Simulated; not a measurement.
# PtSe (zincblende): the equilibrium volume

Aim: the volume at which the pressure of PtSe (zincblende) vanishes. The cell was built by placing the elements on the sites of a structure type; the runs don't test whether it is the stable form.

Program: an electronic-structure code. Level of theory: DFT PBE, scalar-relativistic, plane waves, PAW. These are calculated values, not measurements.

### Step 1. The structure to begin with

It takes space group F-43m (No. 216, cubic). Conventional cell: a = 6.035 Å, b = 6.035 Å, c = 6.035 Å, α = 90.00°, β = 90.00°, γ = 90.00°. Around Pt (site symmetry -43m) lie 4 Se at 2.61 Å. Around Se (site symmetry -43m) lie 4 Pt at 2.61 Å.

Coordinates:

```
CELL_PARAMETERS angstrom
0.00000 3.01746 3.01746
3.01746 0.00000 3.01746
3.01746 3.01746 0.00000
ATOMIC_POSITIONS crystal
Pt 0.00000 0.00000 0.00000
Se 0.25000 0.25000 0.25000
```

The moments start at Pt 2.00 μB.

### Step 2. The first run

input.yaml reads:

```yaml
crystal:
  lattice:
    - [0.0, 3.0174634469, 3.0174634469]
    - [3.0174634469, 0.0, 3.0174634469]
    - [3.0174634469, 3.0174634469, 0.0]
  atoms:
    - { symbol: Pt, position: [0.0, 0.0, 0.0], spin: 2.0 }
    - { symbol: Se, position: [0.25, 0.25, 0.25] }
basis:
  ecutwfc: 420
  ecutrho_ratio: 4
kpoints:
  mp_grid: { grid: [10, 10, 10] }
hamiltonian:
  xc: pbe
scf:
  occupations: { method: gaussian, width: 0.05 }
output:
  forces: true
  stress: true
  eigenvalues: true
  populations: true
magnetization:
  spin_polarized: true
```

Started as:

```console
dft run input.yaml --threads 2 --pin off --max-ram 2662MiB --backend cpu --events-out ev --progress --plain --runs-dir out
```

The program printed, shortened:

```text
Warning: RAYON_NUM_THREADS=2 ignored (pool sized by the plan → 2); use --threads N
[...]
Pseudopotentials: kind: paw
Pseudopotential: Pt, paw, valence charge 18, recommended cutoff 420 eV (normal), Pt.paw
Pseudopotential: Se, paw, valence charge 16, recommended cutoff 420 eV (normal), Se.paw
Functional definition: PBE
[...]
Crystal: 2 atoms, lattice volume = 54.949 Å³
Basis set: ecut = 420 eV, 1067 PW (Γ), exchange–correlation on 60×60×60 points (8 copies of the dense FFT grid, shifted against one another)
Bands: 22, of which v1, the nominal top of the filled ones, is band 17 counted from 1 (16 counted from 0)
Symmetry: 24 space group operations
Space group: F-43m (ITA 216), of the structure as read, at distance tolerance 3.8e-5 Å
Magnetic group: BNS 216.74 (UNI 1576), of the structure as read, at distance tolerance 3.8e-5 Å
k-points: 47 of 1000 (time reversal used)
[...]
Starting moments: Σ|m| = 2 μB on 1 of 2 sites
[...]
SCF iter   1: F=—  HF=-17991.511211 eV  |F-HF|=—  |Δ(HF+E_count)|=         —  Δρ=3.59e-2 (↑3.59e-2 ↓2.29e-2)  dr2=5.61e-1  dr2_m=3.22e-1  M=0.521 μB ∫|m|=0.523 μB  β_m=0.30  ethr=1.63e-3  ⟨swp⟩=1.0  Hψ=11483  notcnv=0
[...]
spin=Collinear: Kerker preconditioning applied to the charge; magnetization (m = ρ↑ − ρ↓) channel mixes plain (no charge-response kernel on spin).
[...]
SCF iter  11: F=-17991.688863 eV  HF=-17991.688863 eV  |F-HF|=5.09e-11  |Δ(HF+E_count)|=   2.47e-9  Δρ=2.42e-7 (↑2.42e-7 ↓1.65e-7)  dr2=1.29e-10  dr2_m=1.78e-12  M=0.000 μB ∫|m|=0.000 μB  ethr=4.03e-12  ⟨swp⟩=3.4  Hψ=6446  notcnv=0
[...]
WARN: the starting moments were not kept: the SCF closed with an absolute magnetisation of 2.1e-6 μB, where they sum to 2 μB in size (1 site). That is at most 0.1 of that sum. Measured as dr2_m measures the in/out step, that magnetisation stands 1.0e-12 eV from none, at or under the [...]
SCF converged after 11 iterations
Magnetization: 0.0000 μB (17.0000 up, 17.0000 down)
Absolute magnetization: 0.0000 μB (∫|ρ↑−ρ↓|, with the PAW one-centre terms)
Spin contamination: 0.0000 ħ² per cell (⟨S²⟩ above its minimum at these occupations)
Per-site moments (μB) at R_I (Å): [(1.4074994486493498e-6, 1.077945000002622), (1.280869471282709e-8, 1.077945000002622)]
Free energy (F): -17991.688863 eV
[...]
E sigma→0 (E₀):  -17991.687274 eV
Entropy (-TS):   -0.003177 eV (-1.588 meV/atom)
Fermi energy:    8.616726 eV
[...]
--- Forces (eV/Å), atoms counted from 1 ---
  atom   1  Pt    -0.00000000    -0.00000000     0.00000000
  atom   2  Se    -0.00000000     0.00000000    -0.00000000
[...]
--- Stress (GPa, compression-positive) ---
      -10.540832      -0.000000       0.000000
        0.000000     -10.540832      -0.000000
        0.000000      -0.000000     -10.540832
  P = ⅓ Tr σ = -10.5408 GPa (-105.408 kbar)
--- Band table (eV; the first three rows and the last of 94) ---
  k-point 0 ↑: bands = ["-89.0935", "-43.3381", "-43.3381", "-43.3381", "-39.8812", "-39.8812", "-39.8812", "-39.8797", "-39.8797", "-5.1026", "4.1715", "4.1715", "4.1715", "6.4439", "6.4439", "8.9876", "10.3587", "10.3587", "10.3587", "15.2188", "15.2188", "15.2188"]
[...]
--- Löwdin populations: 2 sites ---
  site symbol       q [e]    m [muB]
     0     Pt     17.6736     0.0000
     1     Se     16.1560     0.0000
  spilling = 0.005011 (of n_electrons = 34.000000)
```

It took 6.6 s on 2 threads of Arm Neoverse V2, shared host; peak memory 0.42 GiB.

Result: volume 27.474 Å³/atom, pressure -10.54 GPa, a metal on this mesh, no moment left.

### Step 3. Next volume: 25.544 Å³/atom

input.yaml reads:

```yaml
crystal:
  lattice:
    - [0.0, 2.9450586925, 2.9450586925]
    - [2.9450586925, 0.0, 2.9450586925]
    - [2.9450586925, 2.9450586925, 0.0]
  atoms:
    - { symbol: Pt, position: [0.0, 0.0, 0.0], spin: 0.05 }
    - { symbol: Se, position: [0.25, 0.25, 0.25] }
basis:
  ecutwfc: 420
  ecutrho_ratio: 4
kpoints:
  mp_grid: { grid: [10, 10, 10] }
hamiltonian:
  xc: pbe
scf:
  occupations: { method: gaussian, width: 0.05 }
output:
  forces: true
  stress: true
  eigenvalues: true
  populations: true
magnetization:
  spin_polarized: true
```

Started as:

```console
dft run input.yaml --threads 2 --pin off --max-ram 2662MiB --backend cpu --events-out ev --progress --plain --runs-dir out
```

The program printed, shortened:

```text
Warning: RAYON_NUM_THREADS=2 ignored (pool sized by the plan → 2); use --threads N
[...]
Pseudopotentials: kind: paw
Pseudopotential: Pt, paw, valence charge 18, recommended cutoff 420 eV (normal), Pt.paw
Pseudopotential: Se, paw, valence charge 16, recommended cutoff 420 eV (normal), Se.paw
Functional definition: PBE
[...]
Crystal: 2 atoms, lattice volume = 51.087 Å³
Basis set: ecut = 420 eV, 965 PW (Γ), exchange–correlation on 60×60×60 points (8 copies of the dense FFT grid, shifted against one another)
Bands: 22, of which v1, the nominal top of the filled ones, is band 17 counted from 1 (16 counted from 0)
Symmetry: 24 space group operations
Space group: F-43m (ITA 216), of the structure as read, at distance tolerance 3.7e-5 Å
Magnetic group: BNS 216.74 (UNI 1576), of the structure as read, at distance tolerance 3.7e-5 Å
k-points: 47 of 1000 (time reversal used)
[...]
Starting moments: Σ|m| = 0.05 μB on 1 of 2 sites
[...]
WARN: the starting moments were not kept: the SCF closed with an absolute magnetisation of 3.2e-6 μB, where they sum to 0.05 μB in size (1 site). That is at most 0.1 of that sum. Measured as dr2_m measures the in/out step, that magnetisation stands 1.8e-12 eV from none, at or under the [...]
SCF converged after 9 iterations
Magnetization: 0.0000 μB (17.0000 up, 17.0000 down)
Absolute magnetization: 0.0000 μB (∫|ρ↑−ρ↓|, with the PAW one-centre terms)
Spin contamination: 0.0000 ħ² per cell (⟨S²⟩ above its minimum at these occupations)
Per-site moments (μB) at R_I (Å): [(1.4073174939368696e-6, 1.0520794528782382), (8.4627703713559e-7, 1.0520794528782382)]
Free energy (F): -17991.909995 eV
[...]
E sigma→0 (E₀):  -17991.908820 eV
Entropy (-TS):   -0.002350 eV (-1.175 meV/atom)
Fermi energy:    9.797477 eV
[...]
--- Forces (eV/Å), atoms counted from 1 ---
  atom   1  Pt    -0.00000000    -0.00000000    -0.00000000
  atom   2  Se    -0.00000000     0.00000000     0.00000000
[...]
--- Stress (GPa, compression-positive) ---
       -7.514769      -0.000000       0.000000
       -0.000000      -7.514769      -0.000000
        0.000000      -0.000000      -7.514769
  P = ⅓ Tr σ = -7.5148 GPa (-75.148 kbar)
--- Band table (eV; the first three rows and the last of 94) ---
[... band rows left out ...]
[...]
--- Löwdin populations: 2 sites ---
  site symbol       q [e]    m [muB]
     0     Pt     17.6585     0.0000
     1     Se     16.1506     0.0000
  spilling = 0.005614 (of n_electrons = 34.000000)
```

It took 5.5 s on 2 threads of Arm Neoverse V2, shared host; peak memory 0.41 GiB.

This gives: volume 25.544 Å³/atom, pressure -7.51 GPa, a metal on this mesh, no moment left.

### Step 4. Next volume: 22.989 Å³/atom

Edit input.yaml of step 3 so:

```diff
@@ -2,5 +2,5 @@
   lattice:
-    - [0.0, 2.9450586925, 2.9450586925]
-    - [2.9450586925, 0.0, 2.9450586925]
-    - [2.9450586925, 2.9450586925, 0.0]
+    - [0.0, 2.8434229046, 2.8434229046]
+    - [2.8434229046, 0.0, 2.8434229046]
+    - [2.8434229046, 2.8434229046, 0.0]
   atoms:
```

Started as:

```console
dft run input.yaml --threads 2 --pin off --max-ram 2662MiB --backend cpu --events-out ev --progress --plain --runs-dir out
```

The program printed, shortened:

```text
Warning: RAYON_NUM_THREADS=2 ignored (pool sized by the plan → 2); use --threads N
[...]
Pseudopotentials: kind: paw
Pseudopotential: Pt, paw, valence charge 18, recommended cutoff 420 eV (normal), Pt.paw
Pseudopotential: Se, paw, valence charge 16, recommended cutoff 420 eV (normal), Se.paw
Functional definition: PBE
[...]
Crystal: 2 atoms, lattice volume = 45.978 Å³
Basis set: ecut = 420 eV, 893 PW (Γ), exchange–correlation on 54×54×54 points (8 copies of the dense FFT grid, shifted against one another)
Bands: 22, of which v1, the nominal top of the filled ones, is band 17 counted from 1 (16 counted from 0)
Symmetry: 24 space group operations
Space group: F-43m (ITA 216), of the structure as read, at distance tolerance 3.6e-5 Å
Magnetic group: BNS 216.74 (UNI 1576), of the structure as read, at distance tolerance 3.6e-5 Å
k-points: 47 of 1000 (time reversal used)
[...]
Starting moments: Σ|m| = 0.05 μB on 1 of 2 sites
[...]
WARN: the starting moments were not kept: the SCF closed with an absolute magnetisation of 1.4e-8 μB, where they sum to 0.05 μB in size (1 site). That is at most 0.1 of that sum. Measured as dr2_m measures the in/out step, that magnetisation stands 2.7e-17 eV from none, at or under the [...]
SCF converged after 10 iterations
Magnetization: 0.0000 μB (17.0000 up, 17.0000 down)
Absolute magnetization: 0.0000 μB (∫|ρ↑−ρ↓|, with the PAW one-centre terms)
Spin contamination: 0.0000 ħ² per cell (⟨S²⟩ above its minimum at these occupations)
Per-site moments (μB) at R_I (Å): [(1.542053139456492e-9, 1.0157715434980314), (2.825378652030682e-9, 1.0157715434980314)]
Free energy (F): -17992.036797 eV
[...]
E sigma→0 (E₀):  -17992.035825 eV
Entropy (-TS):   -0.001944 eV (-0.972 meV/atom)
Fermi energy:    11.627609 eV
[...]
--- Forces (eV/Å), atoms counted from 1 ---
  atom   1  Pt    -0.00000000     0.00000000    -0.00000000
  atom   2  Se    -0.00000000    -0.00000000    -0.00000000
[...]
--- Stress (GPa, compression-positive) ---
        0.481012       0.000000       0.000000
       -0.000000       0.481012      -0.000000
        0.000000      -0.000000       0.481012
  P = ⅓ Tr σ = 0.4810 GPa (4.810 kbar)
--- Band table (eV; the first three rows and the last of 94) ---
[... band rows left out ...]
[...]
--- Löwdin populations: 2 sites ---
  site symbol       q [e]    m [muB]
     0     Pt     17.6474     0.0000
     1     Se     16.1320     0.0000
  spilling = 0.006490 (of n_electrons = 34.000000)
```

Wall time 5.4 s (2 threads of Arm Neoverse V2, shared host); peak memory 0.39 GiB.

In short: volume 22.989 Å³/atom, pressure 0.48 GPa, no gap, no moment left.

### Step 5. Stepping to 23.107 Å³/atom

Edit input.yaml of step 4 so:

```diff
@@ -2,5 +2,5 @@
   lattice:
-    - [0.0, 2.8434229046, 2.8434229046]
-    - [2.8434229046, 0.0, 2.8434229046]
-    - [2.8434229046, 2.8434229046, 0.0]
+    - [0.0, 2.8482662778, 2.8482662778]
+    - [2.8482662778, 0.0, 2.8482662778]
+    - [2.8482662778, 2.8482662778, 0.0]
   atoms:
```

Started as:

```console
dft run input.yaml --threads 2 --pin off --max-ram 2662MiB --backend cpu --events-out ev --progress --plain --runs-dir out
```

The program printed, shortened:

```text
Warning: RAYON_NUM_THREADS=2 ignored (pool sized by the plan → 2); use --threads N
[...]
Pseudopotentials: kind: paw
Pseudopotential: Pt, paw, valence charge 18, recommended cutoff 420 eV (normal), Pt.paw
Pseudopotential: Se, paw, valence charge 16, recommended cutoff 420 eV (normal), Se.paw
Functional definition: PBE
[...]
Crystal: 2 atoms, lattice volume = 46.214 Å³
Basis set: ecut = 420 eV, 893 PW (Γ), exchange–correlation on 54×54×54 points (8 copies of the dense FFT grid, shifted against one another)
Bands: 22, of which v1, the nominal top of the filled ones, is band 17 counted from 1 (16 counted from 0)
Symmetry: 24 space group operations
Space group: F-43m (ITA 216), of the structure as read, at distance tolerance 3.6e-5 Å
Magnetic group: BNS 216.74 (UNI 1576), of the structure as read, at distance tolerance 3.6e-5 Å
k-points: 47 of 1000 (time reversal used)
[...]
Starting moments: Σ|m| = 0.05 μB on 1 of 2 sites
[...]
WARN: the starting moments were not kept: the SCF closed with an absolute magnetisation of 1.7e-8 μB, where they sum to 0.05 μB in size (1 site). That is at most 0.1 of that sum. Measured as dr2_m measures the in/out step, that magnetisation stands 5.0e-17 eV from none, at or under the [...]
SCF converged after 10 iterations
Magnetization: 0.0000 μB (17.0000 up, 17.0000 down)
Absolute magnetization: 0.0000 μB (∫|ρ↑−ρ↓|, with the PAW one-centre terms)
Spin contamination: 0.0000 ħ² per cell (⟨S²⟩ above its minimum at these occupations)
Per-site moments (μB) at R_I (Å): [(3.4190250301723384e-9, 1.0175017682434049), (5.089125986975407e-9, 1.0175017682434049)]
Free energy (F): -17992.037145 eV
[...]
E sigma→0 (E₀):  -17992.036178 eV
Entropy (-TS):   -0.001934 eV (-0.967 meV/atom)
Fermi energy:    11.534385 eV
[...]
--- Forces (eV/Å), atoms counted from 1 ---
  atom   1  Pt    -0.00000000    -0.00000000     0.00000000
  atom   2  Se    -0.00000000    -0.00000000     0.00000000
[...]
--- Stress (GPa, compression-positive) ---
       -0.019478      -0.000000       0.000000
       -0.000000      -0.019478      -0.000000
        0.000000      -0.000000      -0.019478
  P = ⅓ Tr σ = -0.0195 GPa (-0.195 kbar)
--- Band table (eV; the first three rows and the last of 94) ---
[... band rows left out ...]
[...]
--- Löwdin populations: 2 sites ---
  site symbol       q [e]    m [muB]
     0     Pt     17.6479     0.0000
     1     Se     16.1329     0.0000
  spilling = 0.006447 (of n_electrons = 34.000000)
```

It took 5.9 s on 2 threads of Arm Neoverse V2, shared host; peak memory 0.39 GiB.

This gives: volume 23.107 Å³/atom, pressure -0.02 GPa, no gap, no moment left.

### Step 6. The way to zero pressure

| step | level | mesh | relaxed | volume (Å³/atom) | pressure (GPa) |
| --- | --- | --- | --- | --- | --- |
| 2 | PBE | 10×10×10 | nothing | 27.474 | -10.54 |
| 3 | PBE | 10×10×10 | nothing | 25.544 | -7.51 |
| 4 | PBE | 10×10×10 | nothing | 22.989 | 0.48 |
| 5 | PBE | 10×10×10 | nothing | 23.107 | -0.02 |

The cell before and after:

| cell as typed | before | after | change |
| --- | --- | --- | --- |
| a (Å) | 4.267 | 4.028 | -5.6 % |
| b (Å) | 4.267 | 4.028 | -5.6 % |
| c (Å) | 4.267 | 4.028 | -5.6 % |
| volume (Å³/atom) | 27.474 | 23.107 | -15.9 % |
| shortest distance (Å) | 2.613 | 2.467 | -5.6 % |
| space group | F-43m | F-43m | same |

### Step 7. Outcome

| quantity | value |
| --- | --- |
| volume | 23.107 Å³/atom |
| pressure | -0.02 GPa |
| conventional cell | a = 5.697 Å, b = 5.697 Å, c = 5.697 Å, α = 90.00°, β = 90.00°, γ = 90.00° |
| gap on the mesh | none (metal) |

What this shows: Over the 4 runs shown the cell moved from 27.47 to 23.11 Å³/atom, a change of -15.9 %, where the pressure is zero within 0.02 GPa. Spin–orbit coupling is left out, though the cell holds Pt; in elements this heavy it can shift levels and gaps by tenths of an eV. A run loses the moments it was seeded with; other starts can end magnetic.
